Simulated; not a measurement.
# Sr2Ca: a trial structure relaxed, part 2 of 2

Aim: relax Sr2Ca from this start, tetragonal zirconia type (P4_2/nmc, No. 137), and see where it ends.

DFT PBE, scalar-relativistic, plane waves, PAW. Earlier steps stand in the parts before.

### Step 4. Full relaxation

Input file input.yaml:

```yaml
crystal:
  lattice:
    - [0.0, 4.5290942764, 4.5290942764]
    - [4.5290942764, 0.0, 4.5290942764]
    - [4.5290942764, 4.5290942764, 0.0]
  atoms:
    - { symbol: Sr, position: [0.75, 0.75, 0.75] }
    - { symbol: Sr, position: [0.25, 0.25, 0.25] }
    - { symbol: Ca, position: [0.0, 0.0, 0.0] }
basis:
  ecutwfc: 420
kpoints:
  mp_grid: { grid: [10, 10, 10] }
hamiltonian:
  xc: pbe
scf:
  occupations: { method: gaussian, width: 0.1 }
output:
  forces: true
  stress: true
  eigenvalues: true
relax:
  adjacent_minimum: "off"
  f_tol: 0.01
  max_steps: 80
  cell: { stress_tol: 0.05 }
```

Launch:

```
$ dft run input.yaml --threads 1 --pin off --max-ram 2560MiB --backend cpu --events-out ev --progress --plain --runs-dir out
```

The log of the run:

```text
Warning: RAYON_NUM_THREADS=1 ignored (pool sized by the plan → 1); use --threads N
Engine: dft, aarch64-unknown-linux-gnu
Pseudopotentials: kind: paw
Pseudopotential: Sr, paw, valence charge 10, recommended cutoff 420 eV (normal), Sr.paw
Pseudopotential: Ca, paw, valence charge 10, recommended cutoff 420 eV (normal), Ca.paw
Functional definition: PBE
  parameter kappa = 0.804
  parameter beta = 0.06672455060314922
  exchange = pbe_x(kappa = kappa, mu = beta*pi^2/3)
  correlation = pbe_c(beta = beta)
Crystal: 3 atoms, lattice volume = 185.808 Å³
Basis set: ecut = 420 eV, 3695 PW (Γ), exchange–correlation on 90×90×90 points (8 copies of the dense FFT grid, shifted against one another)
Bands: 19, of which v1, the nominal top of the filled ones, is band 15 counted from 1 (14 counted from 0)
Symmetry: 48 space group operations
Space group: Fm-3m (ITA 225), of the structure as read, at distance tolerance 5.7e-5 Å
k-points: 47 of 1000
Non-local potential: Sr, projectors of the file, l = 0: 3, l = 1: 2, l = 2: 2
Non-local potential: Ca, projectors of the file, l = 0: 3, l = 1: 2, l = 2: 2
PAW form: soft (Blöchl's): semilocal exchange-correlation on the pseudo side does not see the compensation charge
PAW one-centre angular grid: Sr, 110 points (default); XC on 64 Gauss nodes
PAW one-centre angular grid: Ca, 110 points (default); XC on 64 Gauss nodes
Initial density: superposition of atomic densities (neutral atoms: chi_scale 0, normalization atom), corrected by the library's trained network
Initial wavefunctions: pseudopotential atomic-orbital guess
Functional: x = pbe(κ = 0.804, μ = 0.2195149727645171), c = pbe(β = 0.06672455060314922)
SCF iter   1: F=—  HF=-8904.209122 eV  |F-HF|=—  |Δ(HF+E_count)|=         —  Δρ=1.12e-3  dr2=2.92e-3  ethr=1.77e-3  ⟨swp⟩=9.0  Hψ=5571  notcnv=0
preconditioner: auto → Kerker (q_TF=auto, 2.013 Å⁻¹)  [metal: Δε(μ)=0.008 eV  Ē_g=1.803 eV  σ=0.100 eV  W_gap=0.05  n_scr=26 (ndim 8)  ℏωp=6.7 eV  f_vac=0.003  D(μ)=3.73/eV (n_scr^D=14)]
SCF iter   2: F=—  HF=-8904.212953 eV  |F-HF|=—  |Δ(HF+E_count)|=   3.83e-3  Δρ=7.17e-4  dr2=1.20e-3  ethr=9.74e-6  ⟨swp⟩=3.0  Hψ=2289  notcnv=0
SCF iter   3: F=—  HF=-8904.214175 eV  |F-HF|=—  |Δ(HF+E_count)|=   1.22e-3  Δρ=1.70e-4  dr2=7.95e-5  ethr=4.00e-6  ⟨swp⟩=3.0  Hψ=1685  notcnv=0
SCF iter   4: F=—  HF=-8904.214339 eV  |F-HF|=—  |Δ(HF+E_count)|=   1.64e-4  Δρ=6.07e-5  dr2=1.29e-5  ethr=2.65e-7  ⟨swp⟩=2.0  Hψ=1030  notcnv=0
SCF iter   5: F=—  HF=-8904.214349 eV  |F-HF|=—  |Δ(HF+E_count)|=   9.60e-6  Δρ=1.18e-5  dr2=8.81e-7  ethr=4.28e-8  ⟨swp⟩=2.0  Hψ=1037  notcnv=0
SCF iter   6: F=-8904.214349 eV  HF=-8904.214349 eV  |F-HF|=8.24e-9  |Δ(HF+E_count)|=   2.89e-7  Δρ=3.12e-6  dr2=2.18e-8  ethr=3.33e-10  ⟨swp⟩=6.6  Hψ=4988  notcnv=0
SCF 1 converged in 6 iterations: F = -8904.214349 eV  dr2 = 2.18e-8
relax step   1: F+E_penalty+E_count = -8904.21434923 eV  Δ(F+E_penalty+E_count) = +0.000e0 eV  max|allowed force component| = 8.481e-18 eV/Å  Δτ_max = 0.0000 Å  P = +0.136 GPa  Ω = 185.808 Å³  (6 SCF iters, dr2 threshold 1.00e-7 eV, accepted)
Crystal: 3 atoms, lattice volume = 186.709 Å³
Initial density: handed on by an earlier stage of this run
Initial wavefunctions: those handed on with the density
iter 1 solved again at ethr=5.12e-8 eV; its pass at ethr=3.10e-3 eV (dr2=1.54e-5 eV) is discarded
SCF iter   1: F=—  HF=-8904.214971 eV  |F-HF|=—  |Δ(HF+E_count)|=         —  Δρ=3.68e-5  dr2=4.51e-6  ethr=5.12e-8  ⟨swp⟩=3.1  Hψ=6764  notcnv=0
preconditioner: auto → Kerker (q_TF=auto, 2.012 Å⁻¹)  [metal: Δε(μ)=0.031 eV  Ē_g=1.795 eV  σ=0.100 eV  W_gap=0.17  n_scr=26 (ndim 8)  ℏωp=6.7 eV  f_vac=0.000  D(μ)=3.73/eV (n_scr^D=14)]
SCF iter   2: F=—  HF=-8904.214972 eV  |F-HF|=—  |Δ(HF+E_count)|=   4.53e-7  Δρ=2.36e-5  dr2=1.79e-6  ethr=1.50e-8  ⟨swp⟩=1.6  Hψ=932  notcnv=0
SCF iter   3: F=—  HF=-8904.214972 eV  |F-HF|=—  |Δ(HF+E_count)|=   2.03e-7  Δρ=4.37e-6  dr2=6.54e-8  ethr=5.97e-9  ⟨swp⟩=2.0  Hψ=1043  notcnv=0
SCF iter   4: F=-8904.214972 eV  HF=-8904.214972 eV  |F-HF|=1.19e-9  |Δ(HF+E_count)|=   6.46e-9  Δρ=8.48e-7  dr2=2.04e-9  ethr=1.55e-10  ⟨swp⟩=6.0  Hψ=3948  notcnv=0
SCF 2 converged in 4 iterations: F = -8904.214972 eV  dr2 = 2.04e-9
relax step   2: F+E_penalty+E_count = -8904.21497175 eV  Δ(F+E_penalty+E_count) = -6.225e-4 eV  max|allowed force component| = 4.780e-17 eV/Å  Δτ_max = 0.0000 Å  P = +0.090 GPa  Ω = 186.709 Å³  energy of the carried Pulay correction = -1.442e-5 eV  (4 SCF iters, dr2 threshold 4.65e-8 eV, accepted)
Crystal: 3 atoms, lattice volume = 188.495 Å³
iter 1 solved again at ethr=2.00e-7 eV; its pass at ethr=3.10e-3 eV (dr2=5.99e-5 eV) is discarded
SCF iter   1: F=—  HF=-8904.215356 eV  |F-HF|=—  |Δ(HF+E_count)|=         —  Δρ=7.43e-5  dr2=1.85e-5  ethr=2.00e-7  ⟨swp⟩=3.1  Hψ=6753  notcnv=0
preconditioner: auto → Kerker (q_TF=auto, 2.008 Å⁻¹)  [metal: Δε(μ)=0.036 eV  Ē_g=1.791 eV  σ=0.100 eV  W_gap=0.20  n_scr=26 (ndim 8)  ℏωp=6.6 eV  f_vac=0.000  D(μ)=3.72/eV (n_scr^D=14)]
SCF iter   2: F=—  HF=-8904.215452 eV  |F-HF|=—  |Δ(HF+E_count)|=   9.55e-5  Δρ=4.81e-5  dr2=7.52e-6  ethr=6.15e-8  ⟨swp⟩=1.6  Hψ=932  notcnv=0
SCF iter   3: F=—  HF=-8904.215451 eV  |F-HF|=—  |Δ(HF+E_count)|=   6.77e-7  Δρ=8.52e-6  dr2=2.52e-7  ethr=2.51e-8  ⟨swp⟩=2.0  Hψ=1052  notcnv=0
SCF iter   4: F=-8904.215451 eV  HF=-8904.215451 eV  |F-HF|=6.79e-9  |Δ(HF+E_count)|=   4.90e-8  Δρ=1.85e-6  dr2=1.39e-8  ethr=6.78e-11  ⟨swp⟩=4.9  Hψ=4850  notcnv=0
SCF 3 converged in 4 iterations: F = -8904.215451 eV  dr2 = 1.39e-8
relax step   3: F+E_penalty+E_count = -8904.21545096 eV  Δ(F+E_penalty+E_count) = -4.792e-4 eV  max|allowed force component| = 1.311e-17 eV/Å  Δτ_max = 0.0000 Å  P = +0.002 GPa  Ω = 188.495 Å³  energy of the carried Pulay correction = -4.277e-5 eV  (4 SCF iters, dr2 threshold 2.03e-8 eV, accepted)
Initial wavefunctions: pseudopotential atomic-orbital guess (no wavefunctions were taken with the density)
iter 1 solved again at ethr=2.66e-7 eV; its pass at ethr=3.10e-3 eV (dr2=7.99e-5 eV) is discarded
SCF iter   1: F=—  HF=-8904.215402 eV  |F-HF|=—  |Δ(HF+E_count)|=         —  Δρ=8.58e-6  dr2=3.27e-8  ethr=2.66e-7  ⟨swp⟩=4.5  Hψ=8815  notcnv=0
eigensolver tolerance schedule: the retry pair's looser diagonalisation over-reported the residual by 2445.40 of it (diagonalisation noise at 0.27 of the residual, at the tolerance the schedule requests for it); recorded, not acted on — ethr = c·dr2/N_el stays at c = 1.0e-1
SCF iter   2: F=—  HF=-8904.215496 eV  |F-HF|=—  |Δ(HF+E_count)|=   9.40e-5  Δρ=4.48e-6  dr2=1.19e-8  ethr=1.09e-10  ⟨swp⟩=3.4  Hψ=2160  notcnv=0
SCF iter   3: F=—  HF=-8904.215496 eV  |F-HF|=—  |Δ(HF+E_count)|=   9.75e-8  Δρ=6.62e-7  dr2=2.56e-9  ethr=3.95e-11  ⟨swp⟩=2.0  Hψ=1590  notcnv=0
SCF iter   4: F=—  HF=-8904.215496 eV  |F-HF|=—  |Δ(HF+E_count)|=  5.31e-10  Δρ=3.61e-7  dr2=7.93e-10  ethr=8.53e-12  ⟨swp⟩=1.9  Hψ=945  notcnv=0
SCF iter   5: F=—  HF=-8904.215496 eV  |F-HF|=—  |Δ(HF+E_count)|=  2.75e-10  Δρ=1.06e-7  dr2=9.12e-11  ethr=2.64e-12  ⟨swp⟩=2.0  Hψ=1027  notcnv=0
SCF iter   6: F=-8904.215496 eV  HF=-8904.215496 eV  |F-HF|=1.82e-12  |Δ(HF+E_count)|=    0.00e0  Δρ=4.64e-8  dr2=1.09e-11  ethr=1.00e-12  ⟨swp⟩=7.1  Hψ=4180  notcnv=0
SCF 4 converged in 6 iterations: F = -8904.215496 eV  dr2 = 1.09e-11
relax step   4: F+E_penalty+E_count = -8904.21549584 eV  Δ(F+E_penalty+E_count) = -4.488e-5 eV  max|allowed force component| = 6.939e-18 eV/Å  Δτ_max = 0.0000 Å  P = +0.002 GPa  Ω = 188.495 Å³  stress off target by 1.63e-3 GPa  SCF on the basis re-selected at this cell (its energy is not comparable with the rows above)  (6 SCF iters)
basis re-selected at this cell: Δ(F+E_penalty+E_count) = -4.488e-5 eV, ΔP = +0.000 GPa vs the last step (what re-selecting the basis moved, of the pressure what is left beyond the Pulay correction that the steps carried, after the strain that the cell walked since its last selection, with what the two solves' SCF thresholds leave and, on support functions, any second-order correction that the steps lacked; it is no measure of the basis error at this ecutwfc). This SCF's stress stands 1.63e-3 GPa from its target on what of the cell is left free (relax.cell.stress_tol is 5.00e-2 GPa) and its largest allowed force component is 6.94e-18 eV/Å (relax.f_tol is 1.00e-2 eV/Å): within both
SCF converged after 6 iterations
Free energy (F): -8904.215496 eV
Harris-Foulkes:  -8904.215496 eV  (|F-HF|=1.82e-12)
Internal energy: -8904.196874 eV  (E = F + TS)
E sigma→0 (E₀):  -8904.206185 eV
Entropy (-TS):   -0.018622 eV (-6.207 meV/atom)
Fermi energy:    3.553618 eV
--- Per-component energies (eV) ---
  E_band       = -499.396554
  E_kinetic    = 755.781048
  E_local      = -2689.097042  (includes V_loc(G=0)·N_el)
  E_nonlocal   = 469.833967
  E_hartree    = 797.832584
  E_xc         = -476.634536
  E_vxc        = -485.595294  (∫ρ·V_xc dr)
  E_paw        = -6247.707064  (= ΣΔE_a)
  E_vpaw       = -145.984267  (= ΣTr[D̂ρ^β])
  E_aug_tail   = -0.000008  (compensation charges beyond the density's cutoff)
  E_ewald      = -1514.205822
  E_smearing   = -0.018622  (= −TS)
  E_closure    = -0.000000  (closes the sum)
  Σ components = -8904.215496   (vs F -8904.215496, Δ=0.00e0)
--- Forces (eV/Å), atoms counted from 1 ---
  atom   1  Sr    -0.00000000    -0.00000000     0.00000000
  atom   2  Sr     0.00000000     0.00000000    -0.00000000
  atom   3  Ca    -0.00000000     0.00000000     0.00000000
  max |Σ_I F_I| component: 8.10e-18 eV/Å
--- Stress (GPa, compression-positive) ---
        0.001634       0.000000       0.000000
        0.000000       0.001634       0.000000
        0.000000       0.000000       0.001634
  P = ⅓ Tr σ = 0.0016 GPa (0.016 kbar)
--- Band table (eV; the first three rows and the last of 47) ---
  k-point 0: bands = ["-38.9905", "-33.2704", "-33.2649", "-19.9743", "-19.9743", "-19.9743", "-15.2574", "-15.2574", "-15.2574", "-15.2147", "-15.2147", "-15.2147", "0.1930", "3.9348", "3.9348", "3.9788", "3.9788", "3.9788", "4.5217"]
  k-point 1: bands = ["-38.9905", "-33.2702", "-33.2651", "-19.9743", "-19.9743", "-19.9743", "-15.2564", "-15.2564", "-15.2564", "-15.2160", "-15.2158", "-15.2158", "0.2569", "3.8525", "3.9499", "3.9499", "4.0017", "4.0017", "4.4405"]
  k-point 2: bands = ["-38.9905", "-33.2698", "-33.2654", "-19.9743", "-19.9743", "-19.9743", "-15.2534", "-15.2534", "-15.2534", "-15.2197", "-15.2188", "-15.2188", "0.4452", "3.4876", "3.9897", "3.9897", "4.0607", "4.0607", "4.2856"]
  k-point 46: bands = ["-38.9905", "-33.2679", "-33.2674", "-19.9746", "-19.9744", "-19.9743", "-15.2663", "-15.2635", "-15.2441", "-15.2286", "-15.2096", "-15.2082", "2.1443", "2.2828", "2.6213", "3.2156", "4.3786", "4.5068", "4.5135"]
--- Relaxed structure (3 steps of the walk, 3 accepted, 1 SCFs on fresh bases) ---
  F+E_penalty+E_count = -8904.21549584 eV   max|allowed force component| = 6.939e-18 eV/Å   (the final SCF, on the basis selected at the relaxed cell)
  cell:  # Å, volume = 188.4945 Å³
    - [-3.458483767327882e-33, 4.550819155324022, 4.550819155324022]
    - [4.550819155324022, -1.853441576965771e-33, 4.550819155324022]
    - [4.550819155324022, 4.550819155324022, 1.706949631020023e-33]
  atoms:
    - { symbol: Sr, position: [0.7499999999999999, 0.7499999999999999, 0.7499999999999999] }
    - { symbol: Sr, position: [0.25, 0.25, 0.25] }
    - { symbol: Ca, position: [1.6092122413633714e-34, -1.623977349668116e-34, -1.0551515522278237e-34] }
```

It took 31 s on 1 thread of Arm Neoverse V2, shared host; peak memory 0.47 GiB.

Step by step:

| step | E - E(step 1) (eV/cell) | largest force component (eV/Å) | pressure (GPa) | volume (Å³) |
| --- | --- | --- | --- | --- |
| 1 | 0.0000 | 0.0000 | 0.14 | 185.81 |
| 2 | -0.0006 | 0.0000 | 0.09 | 186.71 |
| 3 | -0.0011 | 0.0000 | 0.00 | 188.49 |
| 4 | -0.0011 | 0.0000 | 0.00 | 188.49 |

Step 1 is the start. Step 4 repeats the geometry before it on a plane-wave basis chosen anew for that cell, so its energy need not be comparable with the rows above.

Lengths and angles in the start's conventional setting:

|  | before | after | change |
| --- | --- | --- | --- |
| a (Å) | 9.058 | 9.102 | +0.5 % |
| b (Å) | 9.058 | 9.102 | +0.5 % |
| c (Å) | 9.058 | 9.102 | +0.5 % |
| volume (Å³/atom) | 61.94 | 62.83 | +1.4 % |
| shortest distance (Å) | 3.922 | 3.941 | +0.5 % |
| space group (0.01 Å) | Fm-3m | Fm-3m | same |

Forces and stress were held to the start's 48 operations: a distortion of lower symmetry was not tested.

### Step 5. Changing settings: starting moments, ecutrho_ratio 12, dispersion d3bj, spin_polarized true

Input file input.yaml:

```yaml
crystal:
  lattice:
    - [0.0, 4.5508191553, 4.5508191553]
    - [4.5508191553, 0.0, 4.5508191553]
    - [4.5508191553, 4.5508191553, 0.0]
  atoms:
    - { symbol: Sr, position: [0.75, 0.75, 0.75], spin: 0.2 }
    - { symbol: Sr, position: [0.25, 0.25, 0.25], spin: 0.2 }
    - { symbol: Ca, position: [0.0, 0.0, 0.0], spin: 0.2 }
basis:
  ecutwfc: 420
  ecutrho_ratio: 12
kpoints:
  mp_grid: { grid: [10, 10, 10] }
hamiltonian:
  xc: pbe
  dispersion: d3bj
scf:
  occupations: { method: gaussian, width: 0.1 }
output:
  forces: true
  eigenvalues: true
  stress: true
magnetization:
  spin_polarized: true
```

Launch:

```
$ dft run input.yaml --threads 1 --pin off --max-ram 2560MiB --backend cpu --events-out ev --progress --plain --runs-dir out
```

The log of the run, cut to the lines that bear on the results:

```text
Warning: RAYON_NUM_THREADS=1 ignored (pool sized by the plan → 1); use --threads N
[...]
[... 4 set-up lines as earlier in the session ...]
[...]
Crystal: 3 atoms, lattice volume = 188.495 Å³
Basis set: ecut = 420 eV, 3695 PW (Γ), exchange–correlation on 150×150×150 points (8 copies of the dense FFT grid, shifted against one another)
Bands: 20, of which v1, the nominal top of the filled ones, is band 15 counted from 1 (14 counted from 0)
[... 2 set-up lines as earlier in the session ...]
Magnetic group: BNS 225.116 (UNI 1618), of the structure as read, at distance tolerance 5.7e-5 Å
k-points: 47 of 1000
[...]
Starting moments: Σ|m| = 0.6 μB on 3 of 3 sites
[...]
WARN: the starting moments were not kept: the SCF closed with an absolute magnetisation of 2.3e-5 μB, where they sum to 0.6 μB in size (3 sites). That is at most 0.1 of that sum. Measured as dr2_m measures the in/out step, that magnetisation stands 1.0e-11 eV from none, at or under the [...]
Absolute magnetization: 0.0000 μB (∫|ρ↑−ρ↓|, with the PAW one-centre terms)
Spin contamination: 0.0000 ħ² per cell (⟨S²⟩ above its minimum at these occupations)
Per-site moments (μB) at R_I (Å): [(2.4043498307855194e-7, 1.6257140610639391), (2.404349831191361e-7, 1.6257140610639393), (-8.233218287062287e-7, 1.6257140610639391)]
Free energy (F): -8904.697932 eV
[...]
E sigma→0 (E₀):  -8904.688622 eV
Entropy (-TS):   -0.018622 eV (-6.207 meV/atom)
Fermi energy:    3.553619 eV
[...]
--- Forces (eV/Å), atoms counted from 1 ---
  atom   1  Sr     0.00000000    -0.00000000     0.00000000
  atom   2  Sr     0.00000000    -0.00000000    -0.00000000
  atom   3  Ca    -0.00000000     0.00000000     0.00000000
[...]
--- Stress (GPa, compression-positive) ---
       -0.412450       0.000000       0.000000
        0.000000      -0.412450       0.000000
        0.000000       0.000000      -0.412450
  P = ⅓ Tr σ = -0.4124 GPa (-4.124 kbar)
--- Band table (eV; the first three rows and the last of 94) ---
  k-point 0 ↑: bands = ["-38.9905", "-33.2703", "-33.2649", "-19.9743", "-19.9743", "-19.9743", "-15.2574", "-15.2574", "-15.2574", "-15.2147", "-15.2147", "-15.2147", "0.1930", "3.9348", "3.9348", "3.9788", "3.9788", "3.9788", "4.5217", "4.5217"]
[...]
```

Run time: 24 s. Hardware: 1 thread of Arm Neoverse V2, shared host; peak memory 0.99 GiB.

```csv
run,ending,energy change,pressure (GPa),gap (eV),force (eV/Å),cycles,time
step 4,converged,0,0.0,0.00,0.00,-,31 s
variant,converged,-160.8 meV/atom (offset of the dispersion model),-0.4,0.00,0.00,13,24 s
```

Changing the spin polarisation, numerical grids and dispersion term moves the energy by -160.8 meV/atom, and the pressure goes from 0.0 to -0.4 GPa.

### Step 6. Results

The summary covers parts 1 to 2. Changes of volume or cell count from the first structure of part 1.

Formation energies count from the elements, computed with the same settings in runs not shown here.

```
                          quantity                                                                      value
               cell (conventional)  a = 9.102 Å, b = 9.102 Å, c = 9.102 Å, α = 90.00°, β = 90.00°, γ = 90.00°
                       space group                                                            Fm-3m (No. 225)
                            volume                                                              62.83 Å³/atom
                   gap on the mesh                                                               none (metal)
formation energy from the elements                                                             +0.366 eV/atom
```

**Reading.** The structure ended in another space group than at the start: P4_2/nmc to Fm-3m. The formation energy of +0.37 eV/atom is positive, so the elements lie lower than this structure; another structure of the compound can lie lower.
